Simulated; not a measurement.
# Si2Sn: a trial structure relaxed

Where does this trial cell of Si2Sn go when cell and atoms are let free, and does the end survive a random kick?

Program: an electronic-structure code. Level of theory: DFT PBE, scalar-relativistic, plane waves, PAW. These are calculated values, not measurements.

### Step 1. The system as given

It takes space group R-3m (No. 166, trigonal). Conventional cell: a = 3.797 Å, b = 3.797 Å, c = 14.606 Å, α = 90.00°, β = 90.00°, γ = 120.00°. Si (site symmetry 3m) has 1 Si at 2.45 Å and 3 Sn at 2.50 Å as nearest neighbours. Sn (site symmetry -3m) is surrounded by 6 Si at 2.50 Å.

Coordinates:

```
Si Sn
1.0
     1.89844    1.09606    4.86867
    -1.89844    1.09606    4.86867
     0.00000   -2.19213    4.86867
Si Sn
2 1
Direct
  0.41606 0.41606 0.41606
  0.58394 0.58394 0.58394
  0.00000 0.00000 0.00000
```

Recipe of the guess: 4-, 6-connected net, elements by coordination (R-3m, No. 166). Its size is a rough estimate.

### Step 2. The guess as it stands, on a coarse mesh

input.yaml

```yaml
crystal:
  lattice:
    - [1.89843694, 1.09606308, 4.86866553]
    - [-1.89843694, 1.09606308, 4.86866553]
    - [0.0, -2.19212615, 4.86866553]
  atoms:
    - { symbol: Si, position: [0.41606411, 0.41606411, 0.41606411] }
    - { symbol: Si, position: [0.58393589, 0.58393589, 0.58393589] }
    - { symbol: Sn, position: [0.0, 0.0, 0.0] }
basis:
  ecutwfc: 420
kpoints:
  mp_grid: { grid: [6, 6, 6] }
hamiltonian:
  xc: pbe
scf:
  occupations: { method: gaussian, width: 0.1 }
  lower_state_search: "off"
output:
  forces: true
  stress: true
  eigenvalues: true
```

Run with:

```sh
$ dft run input.yaml --threads 1 --pin off --max-ram 2560MiB --backend cpu --events-out ev --progress --plain --runs-dir out
```

What it wrote (excerpt; [...] marks lines left out):

```text
Warning: RAYON_NUM_THREADS=1 ignored (pool sized by the plan → 1); use --threads N
[...]
Pseudopotentials: kind: paw
Pseudopotential: Si, paw, valence charge 4, recommended cutoff 420 eV (normal), Si.paw
Pseudopotential: Sn, paw, valence charge 14, recommended cutoff 420 eV (normal), Sn.paw
Functional definition: PBE
[...]
Crystal: 3 atoms, lattice volume = 60.785 Å³
Basis set: ecut = 420 eV, 1175 PW (Γ), exchange–correlation on 72×72×72 points (8 copies of the dense FFT grid, shifted against one another)
Bands: 15, of which v1, the nominal top of the filled ones, is band 11 counted from 1 (10 counted from 0)
Symmetry: 12 space group operations
Space group: R-3m (ITA 166), of the structure as read, at distance tolerance 3.9e-5 Å
[...]
SCF converged after 7 iterations
Free energy (F): -7292.960791 eV
[...]
E sigma→0 (E₀):  -7292.956421 eV
Entropy (-TS):   -0.008741 eV (-2.914 meV/atom)
Fermi energy:    9.518513 eV
[...]
--- Forces (eV/Å), atoms counted from 1 ---
  atom   1  Si     0.00000000     0.00000000     3.29707481
  atom   2  Si    -0.00000000    -0.00000000    -3.29707481
  atom   3  Sn    -0.00000000    -0.00000000    -0.00000000
[...]
--- Stress (GPa, compression-positive) ---
       25.804761       0.000000      -0.000000
        0.000000      25.804761      -0.000000
       -0.000000      -0.000000      13.728165
  P = ⅓ Tr σ = 21.7792 GPa (217.792 kbar)
--- Band table (eV; the first three rows and the last of 32) ---
  k-point 0: bands = ["-12.3095", "-12.3095", "-12.1796", "-12.1614", "-12.1614", "-3.6846", "2.5877", "3.9593", "8.7869", "8.7869", "10.8053", "10.8053", "12.3569", "12.6248", "13.2592"]
[...]
```

Wall time 2.4 s (1 thread of Arm Neoverse V1, shared host); peak memory 0.34 GiB.

Read-out: pressure 21.8 GPa, largest force 3.30 eV/Å, gap on this mesh none (metal). A guess like this is first relaxed loosely on the coarse mesh.

### Step 3. Rough relaxation on the coarse mesh

Changes to input.yaml since step 2:

```diff
@@ -22 +22,6 @@
   eigenvalues: true
+relax:
+  adjacent_minimum: "off"
+  f_tol: 0.04
+  max_steps: 70
+  cell: { stress_tol: 0.4 }
```

Run with:

```sh
$ dft run input.yaml --threads 1 --pin off --max-ram 2560MiB --backend cpu --events-out ev --progress --plain --runs-dir out
```

What it wrote:

```text
Warning: RAYON_NUM_THREADS=1 ignored (pool sized by the plan → 1); use --threads N
Engine: dft, aarch64-unknown-linux-gnu
[... 4 set-up lines as earlier in the session ...]
  parameter kappa = 0.804
  parameter beta = 0.06672455060314922
  exchange = pbe_x(kappa = kappa, mu = beta*pi^2/3)
  correlation = pbe_c(beta = beta)
Crystal: 3 atoms, lattice volume = 60.785 Å³
Basis set: ecut = 420 eV, 1175 PW (Γ), exchange–correlation on 72×72×72 points (8 copies of the dense FFT grid, shifted against one another)
Bands: 15, of which v1, the nominal top of the filled ones, is band 11 counted from 1 (10 counted from 0)
[... 2 set-up lines as earlier in the session ...]
k-points: 32 of 216
Non-local potential: Si, projectors of the file, l = 0: 2, l = 1: 2, l = 2: 2
Non-local potential: Sn, projectors of the file, l = 0: 2, l = 1: 2, l = 2: 2, l = 3: 2
PAW form: soft (Blöchl's): semilocal exchange-correlation on the pseudo side does not see the compensation charge
PAW one-centre angular grid: Si, 110 points (default); XC on 64 Gauss nodes
PAW one-centre angular grid: Sn, 590 points (default); XC on 64 Gauss nodes
Initial density: superposition of atomic densities (neutral atoms: chi_scale 0, normalization atom), corrected by the library's trained network
Initial wavefunctions: pseudopotential atomic-orbital guess
Functional: x = pbe(κ = 0.804, μ = 0.2195149727645171), c = pbe(β = 0.06672455060314922)
SCF iter   1: F=—  HF=-7292.961165 eV  |F-HF|=—  |Δ(HF+E_count)|=         —  Δρ=1.80e-3  dr2=1.58e-3  ethr=1.77e-3  ⟨swp⟩=6.3  Hψ=3017  notcnv=0
preconditioner: auto → Kerker (q_TF=auto, 2.303 Å⁻¹)  [metal: Δε(μ)=0.032 eV  Ē_g=15.709 eV  σ=0.100 eV  W_gap=0.18  n_scr=14 (ndim 8)  ℏωp=22.3 eV  f_vac=0.000  D(μ)=1.72/eV (n_scr^D=14)]
SCF iter   2: F=—  HF=-7292.960816 eV  |F-HF|=—  |Δ(HF+E_count)|=   3.49e-4  Δρ=1.25e-3  dr2=7.35e-4  ethr=7.17e-6  ⟨swp⟩=2.1  Hψ=1077  notcnv=0
SCF iter   3: F=—  HF=-7292.960870 eV  |F-HF|=—  |Δ(HF+E_count)|=   5.41e-5  Δρ=4.90e-4  dr2=1.14e-4  ethr=3.34e-6  ⟨swp⟩=2.1  Hψ=805  notcnv=0
SCF iter   4: F=—  HF=-7292.960817 eV  |F-HF|=—  |Δ(HF+E_count)|=   5.32e-5  Δρ=2.58e-4  dr2=2.94e-5  ethr=5.17e-7  ⟨swp⟩=2.2  Hψ=691  notcnv=0
SCF iter   5: F=—  HF=-7292.960791 eV  |F-HF|=—  |Δ(HF+E_count)|=   2.62e-5  Δρ=5.48e-5  dr2=2.32e-6  ethr=1.34e-7  ⟨swp⟩=2.4  Hψ=777  notcnv=0
SCF iter   6: F=—  HF=-7292.960791 eV  |F-HF|=—  |Δ(HF+E_count)|=   3.07e-7  Δρ=1.62e-5  dr2=1.44e-7  ethr=1.05e-8  ⟨swp⟩=2.0  Hψ=824  notcnv=0
SCF iter   7: F=-7292.960791 eV  HF=-7292.960791 eV  |F-HF|=1.57e-8  |Δ(HF+E_count)|=   8.65e-9  Δρ=6.09e-6  dr2=1.97e-8  ethr=4.55e-10  ⟨swp⟩=5.5  Hψ=2000  notcnv=0
SCF 1 converged in 7 iterations: F = -7292.960791 eV  dr2 = 1.97e-8
relax step   1: F+E_penalty+E_count = -7292.96079108 eV  Δ(F+E_penalty+E_count) = +0.000e0 eV  max|allowed force component| = 3.297e0 eV/Å  Δτ_max = 0.0000 Å  P = +21.779 GPa  Ω = 60.785 Å³  (7 SCF iters, dr2 threshold 1.00e-7 eV, accepted)
Crystal: 3 atoms, lattice volume = 69.867 Å³
Basis set: ecut = 420 eV, 1379 PW (Γ), exchange–correlation on 72×72×72 points (8 copies of the dense FFT grid, shifted against one another)
Initial density: handed on by an earlier stage of this run
Initial wavefunctions: those handed on with the density
iter 1 solved again at ethr=4.43e-4 eV; its pass at ethr=3.10e-3 eV (dr2=9.74e-2 eV) is discarded
SCF iter   1: F=—  HF=-7294.084375 eV  |F-HF|=—  |Δ(HF+E_count)|=         —  Δρ=8.50e-3  dr2=9.72e-2  ethr=4.43e-4  ⟨swp⟩=1.0  Hψ=3849  notcnv=0
preconditioner: auto → Kerker (q_TF=auto, 2.250 Å⁻¹)  [metal: Δε(μ)=0.042 eV  Ē_g=7.654 eV  σ=0.100 eV  W_gap=0.23  n_scr=14 (ndim 8)  ℏωp=15.4 eV  f_vac=0.000  D(μ)=1.54/eV (n_scr^D=8)]
SCF iter   2: F=—  HF=-7294.073339 eV  |F-HF|=—  |Δ(HF+E_count)|=   1.10e-2  Δρ=5.29e-3  dr2=4.06e-2  ethr=4.42e-4  ⟨swp⟩=1.0  Hψ=480  notcnv=0
SCF iter   3: F=—  HF=-7294.067011 eV  |F-HF|=—  |Δ(HF+E_count)|=   6.33e-3  Δρ=8.84e-4  dr2=1.03e-3  ethr=1.85e-4  ⟨swp⟩=2.0  Hψ=647  notcnv=0
SCF iter   4: F=—  HF=-7294.067338 eV  |F-HF|=—  |Δ(HF+E_count)|=   3.27e-4  Δρ=2.05e-4  dr2=7.37e-5  ethr=4.70e-6  ⟨swp⟩=2.0  Hψ=659  notcnv=0
SCF iter   5: F=—  HF=-7294.067384 eV  |F-HF|=—  |Δ(HF+E_count)|=   4.62e-5  Δρ=8.08e-5  dr2=4.81e-6  ethr=3.35e-7  ⟨swp⟩=2.1  Hψ=637  notcnv=0
SCF iter   6: F=—  HF=-7294.067391 eV  |F-HF|=—  |Δ(HF+E_count)|=   6.65e-6  Δρ=2.74e-5  dr2=5.19e-7  ethr=2.19e-8  ⟨swp⟩=2.0  Hψ=830  notcnv=0
SCF iter   7: F=-7294.067391 eV  HF=-7294.067391 eV  |F-HF|=6.21e-8  |Δ(HF+E_count)|=   8.99e-8  Δρ=8.41e-6  dr2=6.76e-8  ethr=1.36e-9  ⟨swp⟩=7.1  Hψ=2617  notcnv=0
SCF 2 converged in 7 iterations: F = -7294.067391 eV  dr2 = 6.76e-8
relax step   2: F+E_penalty+E_count = -7294.06739116 eV  Δ(F+E_penalty+E_count) = -1.107e0 eV  max|allowed force component| = 2.487e-1 eV/Å  Δτ_max = 0.1262 Å  P = +4.171 GPa  Ω = 69.867 Å³  energy of the carried Pulay correction = -2.836e-3 eV  (7 SCF iters, dr2 threshold 3.00e-7 eV, accepted)
Crystal: 3 atoms, lattice volume = 72.839 Å³
Basis set: ecut = 420 eV, 1445 PW (Γ), exchange–correlation on 72×72×72 points (8 copies of the dense FFT grid, shifted against one another)
iter 1 solved again at ethr=8.85e-6 eV; its pass at ethr=3.10e-3 eV (dr2=1.95e-3 eV) is discarded
SCF iter   1: F=—  HF=-7294.120834 eV  |F-HF|=—  |Δ(HF+E_count)|=         —  Δρ=1.58e-3  dr2=2.09e-3  ethr=8.85e-6  ⟨swp⟩=2.9  Hψ=3748  notcnv=0
preconditioner: auto → Kerker (q_TF=auto, 2.235 Å⁻¹)  [metal: Δε(μ)=0.069 eV  Ē_g=7.501 eV  σ=0.100 eV  W_gap=0.38  n_scr=14 (ndim 8)  ℏωp=15.1 eV  f_vac=0.000  D(μ)=1.31/eV (n_scr^D=2)]
SCF iter   2: F=—  HF=-7294.120517 eV  |F-HF|=—  |Δ(HF+E_count)|=   3.18e-4  Δρ=9.82e-4  dr2=8.47e-4  ethr=8.85e-6  ⟨swp⟩=1.0  Hψ=480  notcnv=0
SCF iter   3: F=—  HF=-7294.120412 eV  |F-HF|=—  |Δ(HF+E_count)|=   1.05e-4  Δρ=1.80e-4  dr2=5.76e-5  ethr=3.85e-6  ⟨swp⟩=2.1  Hψ=620  notcnv=0
SCF iter   4: F=—  HF=-7294.120446 eV  |F-HF|=—  |Δ(HF+E_count)|=   3.42e-5  Δρ=8.34e-5  dr2=1.17e-5  ethr=2.62e-7  ⟨swp⟩=2.8  Hψ=851  notcnv=0
SCF iter   5: F=—  HF=-7294.120448 eV  |F-HF|=—  |Δ(HF+E_count)|=   2.29e-6  Δρ=2.70e-5  dr2=8.27e-7  ethr=5.30e-8  ⟨swp⟩=3.0  Hψ=850  notcnv=0
SCF iter   6: F=-7294.120449 eV  HF=-7294.120449 eV  |F-HF|=4.47e-8  |Δ(HF+E_count)|=   7.48e-7  Δρ=6.73e-6  dr2=4.31e-8  ethr=1.36e-9  ⟨swp⟩=6.4  Hψ=2276  notcnv=0
SCF 3 converged in 6 iterations: F = -7294.120449 eV  dr2 = 4.31e-8
relax step   3: F+E_penalty+E_count = -7294.12044885 eV  Δ(F+E_penalty+E_count) = -5.306e-2 eV  max|allowed force component| = 1.284e-1 eV/Å  Δτ_max = 0.0011 Å  P = +1.432 GPa  Ω = 72.839 Å³  energy of the carried Pulay correction = -3.682e-3 eV  (6 SCF iters, dr2 threshold 3.00e-7 eV, accepted)
Crystal: 3 atoms, lattice volume = 74.812 Å³
Basis set: ecut = 420 eV, 1457 PW (Γ), exchange–correlation on 72×72×72 points (8 copies of the dense FFT grid, shifted against one another)
iter 1 solved again at ethr=4.51e-6 eV; its pass at ethr=3.10e-3 eV (dr2=9.93e-4 eV) is discarded
SCF iter   1: F=—  HF=-7294.131220 eV  |F-HF|=—  |Δ(HF+E_count)|=         —  Δρ=1.18e-3  dr2=1.06e-3  ethr=4.51e-6  ⟨swp⟩=2.1  Hψ=3645  notcnv=0
preconditioner: auto → Kerker (q_TF=auto, 2.225 Å⁻¹)  [metal: Δε(μ)=0.101 eV  Ē_g=7.414 eV  σ=0.100 eV  W_gap=0.43  n_scr=14 (ndim 8)  ℏωp=14.9 eV  f_vac=0.000  D(μ)=1.28/eV (n_scr^D=2)]
SCF iter   2: F=—  HF=-7294.131146 eV  |F-HF|=—  |Δ(HF+E_count)|=   7.37e-5  Δρ=7.37e-4  dr2=4.57e-4  ethr=4.51e-6  ⟨swp⟩=1.0  Hψ=480  notcnv=0
SCF iter   3: F=—  HF=-7294.131119 eV  |F-HF|=—  |Δ(HF+E_count)|=   2.74e-5  Δρ=1.03e-4  dr2=1.71e-5  ethr=2.08e-6  ⟨swp⟩=2.0  Hψ=611  notcnv=0
SCF iter   4: F=—  HF=-7294.131148 eV  |F-HF|=—  |Δ(HF+E_count)|=   2.89e-5  Δρ=4.05e-5  dr2=3.44e-6  ethr=7.78e-8  ⟨swp⟩=2.2  Hψ=643  notcnv=0
SCF iter   5: F=-7294.131149 eV  HF=-7294.131149 eV  |F-HF|=7.92e-8  |Δ(HF+E_count)|=   1.24e-6  Δρ=1.40e-5  dr2=2.82e-7  ethr=1.36e-9  ⟨swp⟩=4.6  Hψ=2565  notcnv=0
SCF 4 converged in 5 iterations: F = -7294.131149 eV  dr2 = 2.82e-7
relax step   4: F+E_penalty+E_count = -7294.13114913 eV  Δ(F+E_penalty+E_count) = -1.070e-2 eV  max|allowed force component| = 5.266e-2 eV/Å  Δτ_max = 0.0072 Å  P = +0.101 GPa  Ω = 74.812 Å³  energy of the carried Pulay correction = -4.222e-3 eV  (5 SCF iters, dr2 threshold 3.00e-7 eV, accepted)
Crystal: 3 atoms, lattice volume = 74.880 Å³
iter 1 solved again at ethr=3.88e-7 eV; its pass at ethr=3.10e-3 eV (dr2=8.53e-5 eV) is discarded
SCF iter   1: F=—  HF=-7294.131401 eV  |F-HF|=—  |Δ(HF+E_count)|=         —  Δρ=2.77e-4  dr2=6.90e-5  ethr=3.88e-7  ⟨swp⟩=2.4  Hψ=3220  notcnv=0
preconditioner: auto → Kerker (q_TF=auto, 2.225 Å⁻¹)  [metal: Δε(μ)=0.029 eV  Ē_g=7.402 eV  σ=0.100 eV  W_gap=0.16  n_scr=14 (ndim 8)  ℏωp=14.9 eV  f_vac=0.000  D(μ)=1.26/eV (n_scr^D=2)]
SCF iter   2: F=—  HF=-7294.131420 eV  |F-HF|=—  |Δ(HF+E_count)|=   1.83e-5  Δρ=1.74e-4  dr2=2.87e-5  ethr=3.14e-7  ⟨swp⟩=1.0  Hψ=480  notcnv=0
SCF iter   3: F=—  HF=-7294.131418 eV  |F-HF|=—  |Δ(HF+E_count)|=   2.20e-6  Δρ=2.22e-5  dr2=6.92e-7  ethr=1.31e-7  ⟨swp⟩=2.3  Hψ=624  notcnv=0
SCF iter   4: F=-7294.131418 eV  HF=-7294.131418 eV  |F-HF|=3.78e-8  |Δ(HF+E_count)|=   2.23e-7  Δρ=7.01e-6  dr2=6.96e-8  ethr=7.88e-10  ⟨swp⟩=6.8  Hψ=2481  notcnv=0
SCF 5 converged in 4 iterations: F = -7294.131418 eV  dr2 = 6.96e-8
relax step   5: F+E_penalty+E_count = -7294.13141781 eV  Δ(F+E_penalty+E_count) = -2.687e-4 eV  max|allowed force component| = 2.004e-2 eV/Å  Δτ_max = 0.0061 Å  P = -0.005 GPa  Ω = 74.880 Å³  energy of the carried Pulay correction = -4.241e-3 eV  (4 SCF iters, dr2 threshold 1.73e-7 eV, accepted)
Basis set: ecut = 420 eV, 1457 PW (Γ), exchange–correlation on 80×80×80 points (8 copies of the dense FFT grid, shifted against one another)
Initial wavefunctions: pseudopotential atomic-orbital guess (no wavefunctions were taken with the density)
iter 1 solved again at ethr=2.37e-7 eV; its pass at ethr=3.10e-3 eV (dr2=5.21e-5 eV) is discarded
SCF iter   1: F=—  HF=-7294.137127 eV  |F-HF|=—  |Δ(HF+E_count)|=         —  Δρ=1.69e-4  dr2=2.49e-6  ethr=2.37e-7  ⟨swp⟩=3.4  Hψ=4342  notcnv=0
SCF iter   2: F=—  HF=-7294.137155 eV  |F-HF|=—  |Δ(HF+E_count)|=   2.73e-5  Δρ=8.92e-5  dr2=7.20e-7  ethr=1.13e-8  ⟨swp⟩=2.0  Hψ=829  notcnv=0
SCF iter   3: F=—  HF=-7294.137165 eV  |F-HF|=—  |Δ(HF+E_count)|=   1.06e-5  Δρ=1.63e-5  dr2=4.14e-8  ethr=3.27e-9  ⟨swp⟩=2.0  Hψ=669  notcnv=0
SCF iter   4: F=-7294.137166 eV  HF=-7294.137166 eV  |F-HF|=2.57e-9  |Δ(HF+E_count)|=   3.30e-7  Δρ=1.66e-6  dr2=1.60e-9  ethr=8.73e-12  ⟨swp⟩=4.3  Hψ=2266  notcnv=0
SCF 6 converged in 4 iterations: F = -7294.137166 eV  dr2 = 1.60e-9
relax step   6: F+E_penalty+E_count = -7294.13716561 eV  Δ(F+E_penalty+E_count) = -5.748e-3 eV  max|allowed force component| = 2.126e-2 eV/Å  Δτ_max = 0.0000 Å  P = +0.041 GPa  Ω = 74.880 Å³  stress off target by 5.01e-2 GPa  SCF on the basis re-selected at this cell (its energy is not comparable with the rows above)  (4 SCF iters)
basis re-selected at this cell: Δ(F+E_penalty+E_count) = -5.748e-3 eV, ΔP = +0.046 GPa vs the last step (what re-selecting the basis moved, of the pressure what is left beyond the Pulay correction that the steps carried, after the strain that the cell walked since its last selection, with what the two solves' SCF thresholds leave and, on support functions, any second-order correction that the steps lacked; it is no measure of the basis error at this ecutwfc). The dense FFT grid was sized anew with the basis: this SCF ran on 40×40×40 points, the steps before it on 36×36×36, so part of this shift can come from that change (see relax.cell in the input reference). This SCF's stress stands 5.01e-2 GPa from its target on what of the cell is left free (relax.cell.stress_tol is 4.00e-1 GPa) and its largest allowed force component is 2.13e-2 eV/Å (relax.f_tol is 4.00e-2 eV/Å): within both
SCF converged after 4 iterations
Free energy (F): -7294.137166 eV
Harris-Foulkes:  -7294.137166 eV  (|F-HF|=2.57e-9)
Internal energy: -7294.130850 eV  (E = F + TS)
E sigma→0 (E₀):  -7294.134008 eV
Entropy (-TS):   -0.006316 eV (-2.105 meV/atom)
Fermi energy:    6.736099 eV
--- Per-component energies (eV) ---
  E_band       = -119.352648
  E_kinetic    = 263.406437
  E_local      = -1355.691157  (includes V_loc(G=0)·N_el)
  E_nonlocal   = 20.649663
  E_hartree    = 751.091022
  E_xc         = -490.409444
  E_vxc        = -186.331132  (∫ρ·V_xc dr)
  E_paw        = -5163.579424  (= ΣΔE_a)
  E_vpaw       = -363.567976  (= ΣTr[D̂ρ^β])
  E_aug_tail   = 0.000014  (compensation charges beyond the density's cutoff)
  E_ewald      = -1319.597961
  E_smearing   = -0.006316  (= −TS)
  E_closure    = -0.000000  (closes the sum)
  Σ components = -7294.137166   (vs F -7294.137166, Δ=0.00e0)
--- Forces (eV/Å), atoms counted from 1 ---
  atom   1  Si     0.00000000    -0.00000000    -0.02125859
  atom   2  Si    -0.00000000     0.00000000     0.02125859
  atom   3  Sn    -0.00000000     0.00000000     0.00000000
  max |Σ_I F_I| component: 3.70e-17 eV/Å
--- Stress (GPa, compression-positive) ---
        0.050076      -0.000000      -0.000000
       -0.000000       0.050076      -0.000000
       -0.000000      -0.000000       0.021955
  P = ⅓ Tr σ = 0.0407 GPa (0.407 kbar)
--- Band table (eV; the first three rows and the last of 32) ---
  k-point 0: bands = ["-14.5156", "-14.5156", "-14.4775", "-14.4672", "-14.4672", "-4.4445", "0.8424", "1.1444", "6.2832", "6.2832", "8.4772", "8.4772", "8.7980", "9.9651", "10.0072"]
  k-point 1: bands = ["-14.5192", "-14.5121", "-14.4740", "-14.4682", "-14.4649", "-4.1364", "0.5495", "1.6606", "4.5780", "5.8955", "7.1219", "7.7822", "8.5505", "10.4518", "11.2273"]
  k-point 2: bands = ["-14.5271", "-14.5069", "-14.4748", "-14.4620", "-14.4584", "-3.2377", "-0.1781", "2.3501", "3.0574", "5.3044", "5.7608", "7.0487", "7.3283", "9.9596", "11.3414"]
  k-point 31: bands = ["-14.5157", "-14.5157", "-14.4769", "-14.4670", "-14.4670", "-3.6461", "-2.3244", "5.9743", "6.9198", "6.9198", "6.9981", "6.9981", "7.5103", "9.0211", "10.4521"]
--- Relaxed structure (5 steps of the walk, 5 accepted, 1 SCFs on fresh bases) ---
  F+E_penalty+E_count = -7294.13716561 eV   max|allowed force component| = 2.126e-2 eV/Å   (the final SCF, on the basis selected at the relaxed cell)
  cell:  # Å, volume = 74.8803 Å³
    - [2.057026891973263, 1.1876250315598456, 5.1085425394287265]
    - [-2.057026891973263, 1.1876250315598456, 5.1085425394287265]
    - [-3.426529685618143e-33, -2.3752500578733433, 5.108542540648388]
  atoms:
    - { symbol: Si, position: [0.4245563131090837, 0.4245563131090837, 0.4245563131090837] }
    - { symbol: Si, position: [0.5754436868909162, 0.5754436868909162, 0.5754436868909163] }
    - { symbol: Sn, position: [5.938394737388611e-20, 5.938394737388628e-20, 5.938394843057879e-20] }
```

Run time: 15 s. Hardware: 1 thread of Arm Neoverse V1, shared host; peak memory 0.37 GiB.

The steps of the relaxation:

| step | energy from step 1 (eV/cell) | largest force component (eV/Å) | pressure (GPa) | volume (Å³) |
| --- | --- | --- | --- | --- |
| 1 | 0.0000 | 3.2971 | 21.78 | 60.78 |
| 2 | -1.1066 | 0.2487 | 4.17 | 69.87 |
| 3 | -1.1597 | 0.1284 | 1.43 | 72.84 |
| 4 | -1.1704 | 0.0527 | 0.10 | 74.81 |
| 5 | -1.1706 | 0.0200 | -0.01 | 74.88 |
| 6 | -1.1764 | 0.0213 | 0.04 | 74.88 |

Step 1 is the start. Step 6 repeats the geometry before it on a plane-wave basis chosen anew for that cell, so its energy need not be comparable with the rows above.

Lengths and angles in the start's conventional setting:

|  | before | after | change |
| --- | --- | --- | --- |
| a (Å) | 3.797 | 4.114 | +8.4 % |
| b (Å) | 3.797 | 4.114 | +8.4 % |
| c (Å) | 14.606 | 15.326 | +4.9 % |
| volume (Å³/atom) | 20.26 | 24.96 | +23.2 % |
| shortest distance (Å) | 2.452 | 2.312 | -5.7 % |
| space group (0.01 Å) | R-3m | R-3m | same |

Forces and stress were held to the start's 12 operations: a distortion of lower symmetry was not tested.

(Continued in part 2 of 3.)
